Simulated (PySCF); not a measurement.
**AlNH3Cl3 (SMILES [NH3+][Al-]([Cl])([Cl])[Cl]) at 4 levels**

Wanted: a comparison of 4 runs (B3LYP/def2-SVP, B3LYP/ma-def2-SVP, B3LYP/def2-SVPD, B3LYP/def2-TZVP) of AlNH3Cl3. 

Program for the calculation: PySCF 2.14.0.

## Step 1: Starting point

AlNH3Cl3: 8 atoms, total charge 0, spin state singlet. As SMILES, `[NH3+][Al-]([Cl])([Cl])[Cl]`. Geometry: relaxed at PBE0-D4/def2-TZVP.

Bond lengths: N1–Al2 1.997 Å, Al2–Cl3 2.111 Å, Al2–Cl4 2.111 Å, Al2–Cl5 2.111 Å, N1–H6 1.016 Å, N1–H7 1.016 Å, N1–H8 1.016 Å. Some angles: N1–Al2–Cl3 101.0°, N1–Al2–Cl4 101.0°, N1–Al2–Cl5 101.0°, Cl3–Al2–Cl4 116.5°, Cl3–Al2–Cl5 116.4°, Cl4–Al2–Cl5 116.4°, Al2–N1–H6 110.8°, Al2–N1–H7 110.8°, Al2–N1–H8 110.8°, H6–N1–H7 108.1°.

## Step 2: The charge distribution at B3LYP/def2-SVP (run 1)

Input file input.py:

```python
import numpy
from pyscf import gto, scf, dft, lo

mol = gto.M(
    atom=[
    ('N', (-0.688700, -0.243700, 0.686900)),
    ('Al', (0.690200, 0.222000, -0.679800)),
    ('Cl', (2.132400, -1.278300, -0.324300)),
    ('Cl', (-0.431600, 0.046500, -2.459600)),
    ('Cl', (1.204500, 2.180300, -0.081700)),
    ('H', (-0.296800, -0.203400, 1.623800)),
    ('H', (-1.472100, 0.402400, 0.644500)),
    ('H', (-1.045700, -1.183000, 0.534400)),
],
    charge=0,
    verbose=4,
    basis='def2-svp',
    max_memory=1860,
    spin=0,
)

ks = dft.RKS(mol, xc='b3lyp')
ks.grids.level = 4
ks.conv_tol = 1e-10
ks.kernel()
if not ks.converged:
    ks = ks.newton().run(ks.mo_coeff, ks.mo_occ)

e_final = ks.e_tot
print(f'total energy: {e_final:.8f} hartree')
ks.analyze()
quad = ks.quad_moment()
occ = ks.mo_coeff[:, ks.mo_occ > 0]
iaos = lo.vec_lowdin(lo.iao.iao(mol, occ), ks.get_ovlp())
c = iaos.T @ ks.get_ovlp() @ occ
pop_iao, q_iao = scf.hf.mulliken_pop(lo.iao.reference_mol(mol), (c * ks.mo_occ[ks.mo_occ > 0]) @ c.T, numpy.eye(c.shape[0]), verbose=0)
print('IAO charges', numpy.round(q_iao, 4))
```

Launch:

```
$ OMP_NUM_THREADS=1 python input.py
```

The program printed:

```text
PySCF version 2.14.0

[... 91 lines left out ...]
MO #7   energy= -9.42372174487907  occ= 2
[... 18 lines left out ...]
MO #26  energy= -0.581818680262968 occ= 2
[... 18 lines left out ...]
MO #45  energy= 0.12792740037971   occ= 0
[... 18 lines left out ...]
MO #64  energy= 0.800122693989637  occ= 0
[... 18 lines left out ...]
MO #83  energy= 1.12528142401556   occ= 0
[... 130 lines left out ...]
Dipole moment(X, Y, Z, Debye): -4.49946, -1.52095,  4.45730
[... 2 lines left out ...]
IAO charges [-0.6124  0.8876 -0.3908 -0.3908 -0.3908  0.2991  0.2991  0.2991]
```

It took 6.3 s on 1 thread of AMD EPYC 9R45 (Zen 5), shared host; peak memory 0.54 GiB.

Atomic charges (e):

```tsv
atom	Mulliken	IAO
N1	-0.174	-0.612
Al2	+0.631	+0.888
Cl3	-0.317	-0.391
Cl4	-0.317	-0.391
Cl5	-0.317	-0.391
H6	+0.164	+0.299
H7	+0.164	+0.299
H8	+0.164	+0.299
```

## Step 3: Energy and one-electron properties at B3LYP/ma-def2-SVP (run 2)

Input file geometry.xyz:

```xyz
8

N     -0.688700    -0.243700     0.686900
Al     0.690200     0.222000    -0.679800
Cl     2.132400    -1.278300    -0.324300
Cl    -0.431600     0.046500    -2.459600
Cl     1.204500     2.180300    -0.081700
H     -0.296800    -0.203400     1.623800
H     -1.472100     0.402400     0.644500
H     -1.045700    -1.183000     0.534400
```

Input file job.py:

```python
# [NH3+][Al-]([Cl])([Cl])[Cl]
import numpy
from pyscf import gto, scf, dft, lo

system = gto.Mole()
system.atom = 'geometry.xyz'
system.basis = 'ma-def2-svp'
system.max_memory = 1860
system.verbose = 3
system.charge = 0
system.build()

mf = dft.RKS(system)
mf.xc = 'b3lyp'
mf.grids.level = 4
mf.conv_tol = 1e-10
mf.kernel()
if not mf.converged:
    mf = mf.newton().run(mf.mo_coeff, mf.mo_occ)

e_tot = mf.e_tot
print('E(%s) = %.9f' % ('B3LYP', e_tot))
mf.analyze()
quad = mf.quad_moment()
occ = mf.mo_coeff[:, mf.mo_occ > 0]
iaos = lo.vec_lowdin(lo.iao.iao(system, occ), mf.get_ovlp())
c = iaos.T @ mf.get_ovlp() @ occ
pop_iao, q_iao = scf.hf.mulliken_pop(lo.iao.reference_mol(system), (c * mf.mo_occ[mf.mo_occ > 0]) @ c.T, numpy.eye(c.shape[0]), verbose=0)
print('IAO charges', numpy.round(q_iao, 4))
```

Launch:

```
$ OMP_NUM_THREADS=1 python job.py
```

The program printed:

```text
converged SCF energy = -1679.37393422331
[... 19 lines left out ...]
MO #18  energy= -4.19588116845517  occ= 2
[... 18 lines left out ...]
MO #37  energy= -0.306765511362839 occ= 2
[... 18 lines left out ...]
MO #56  energy= 0.166238787574728  occ= 0
[... 18 lines left out ...]
MO #75  energy= 0.69508513105482   occ= 0
[... 18 lines left out ...]
MO #94  energy= 0.976942430257777  occ= 0
[... 27 lines left out ...]
Dipole moment(X, Y, Z, Debye): -4.45630, -1.50639,  4.41444
[... 2 lines left out ...]
IAO charges [-0.6049  0.9129 -0.4005 -0.4004 -0.4005  0.2978  0.2978  0.2978]
```

Wall time 7.5 s (1 thread of AMD EPYC 9R45 (Zen 5), shared host); peak memory 0.61 GiB.

Atomic charges (e):

```tsv
atom	Mulliken	IAO
N1	-1.412	-0.605
Al2	+1.096	+0.913
Cl3	-0.371	-0.401
Cl4	-0.371	-0.400
Cl5	-0.371	-0.401
H6	+0.476	+0.298
H7	+0.476	+0.298
H8	+0.476	+0.298
```

Run 3 isn't shown in full; the table further down has it.

## Step 4: The charge distribution at B3LYP/def2-TZVP (run 4)

Input file input.xyz:

```xyz
8

N     -0.688700    -0.243700     0.686900
Al     0.690200     0.222000    -0.679800
Cl     2.132400    -1.278300    -0.324300
Cl    -0.431600     0.046500    -2.459600
Cl     1.204500     2.180300    -0.081700
H     -0.296800    -0.203400     1.623800
H     -1.472100     0.402400     0.644500
H     -1.045700    -1.183000     0.534400
```

Input file input.py:

```python
import numpy
from pyscf import gto, scf, dft, lo

mol = gto.M(
    atom='input.xyz',
    charge=0,
    basis='def2-tzvp',
    max_memory=1860,
    verbose=3,
)

mf = dft.RKS(mol, xc='b3lyp')
mf.grids.level = 4
mf.conv_tol = 1e-10
mf.kernel()
if not mf.converged:
    mf = mf.newton().run(mf.mo_coeff, mf.mo_occ)

e_final = mf.e_tot
print('E = %.10f Eh' % e_final)
mf.analyze()
quad = mf.quad_moment()
occ = mf.mo_coeff[:, mf.mo_occ > 0]
iaos = lo.vec_lowdin(lo.iao.iao(mol, occ), mf.get_ovlp())
c = iaos.T @ mf.get_ovlp() @ occ
pop_iao, q_iao = scf.hf.mulliken_pop(lo.iao.reference_mol(mol), (c * mf.mo_occ[mf.mo_occ > 0]) @ c.T, numpy.eye(c.shape[0]), verbose=0)
print('IAO charges', numpy.round(q_iao, 4))
```

Launch:

```
$ OMP_NUM_THREADS=1 python input.py
```

The program printed:

```text
converged SCF energy = -1679.99992582594
[... 29 lines left out ...]
MO #28  energy= -0.486853543638919 occ= 2
[... 33 lines left out ...]
MO #62  energy= 0.364705052059723  occ= 0
[... 33 lines left out ...]
MO #96  energy= 1.11625850982249   occ= 0
[... 33 lines left out ...]
MO #130 energy= 2.09629504515056   occ= 0
[... 33 lines left out ...]
MO #164 energy= 2.92250561101595   occ= 0
[... 42 lines left out ...]
Dipole moment(X, Y, Z, Debye): -4.30358, -1.45467,  4.26319
[... 2 lines left out ...]
IAO charges [-0.646   0.935  -0.4054 -0.4054 -0.4055  0.3091  0.3091  0.3091]
```

It took 22 s on 1 thread of AMD EPYC 9R45 (Zen 5), shared host; peak memory 1.7 GiB.

Atomic charges (e):

```tsv
atom	Mulliken	IAO
N1	-0.475	-0.646
Al2	+0.515	+0.935
Cl3	-0.294	-0.405
Cl4	-0.294	-0.405
Cl5	-0.294	-0.406
H6	+0.281	+0.309
H7	+0.281	+0.309
H8	+0.281	+0.309
```

## Step 5: All runs side by side

```tsv
run	level	energy (Eh)	dipole moment (D)	HOMO energy (eV)	LUMO energy (eV)	wall time
1	B3LYP/def2-SVP	-1679.364036	6.51	-7.88	-0.42	6.3 s
2	B3LYP/ma-def2-SVP	-1679.373934	6.45	-8.35	-1.42	7.5 s
3	B3LYP/def2-SVPD	-1679.397255	6.20	-8.33	-1.23	14 s
4	B3LYP/def2-TZVP	-1679.999926	6.23	-8.20	-0.88	22 s
```

Convergence of the total energy of singlet AlNH3Cl3 with the basis set, against the last point:

```tsv
basis set	from the last (mEh)	wall time
def2-SVP	+635.890	6.3 s
ma-def2-SVP	+625.992	7.5 s
def2-SVPD	+602.671	14 s
def2-TZVP	+0.000	22 s
```

Convergence of the dipole moment of singlet AlNH3Cl3 with the basis set, against the last point:

```tsv
basis set	from the last (D)	wall time
def2-SVP	+0.2836	6.3 s
ma-def2-SVP	+0.2211	7.5 s
def2-SVPD	-0.0334	14 s
def2-TZVP	+0.0000	22 s
```

## Step 6: Results

| quantity | value |
| --- | --- |
| run 4: total energy | -1679.99993 Eh |
| run 4: dipole moment | 6.23 D |
| run 4: HOMO energy | -8.20 eV |
| run 4: LUMO energy | -0.88 eV |
| run 4: HOMO–LUMO gap | 7.32 eV |

What this shows: The dipole moment (its size) runs from 6.20 D (B3LYP/def2-SVPD) to 6.51 D (B3LYP/def2-SVP). The HOMO–LUMO gap runs from 6.93 eV (B3LYP/ma-def2-SVP) to 7.46 eV (B3LYP/def2-SVP). All runs together took 50 s, the longest 22 s.
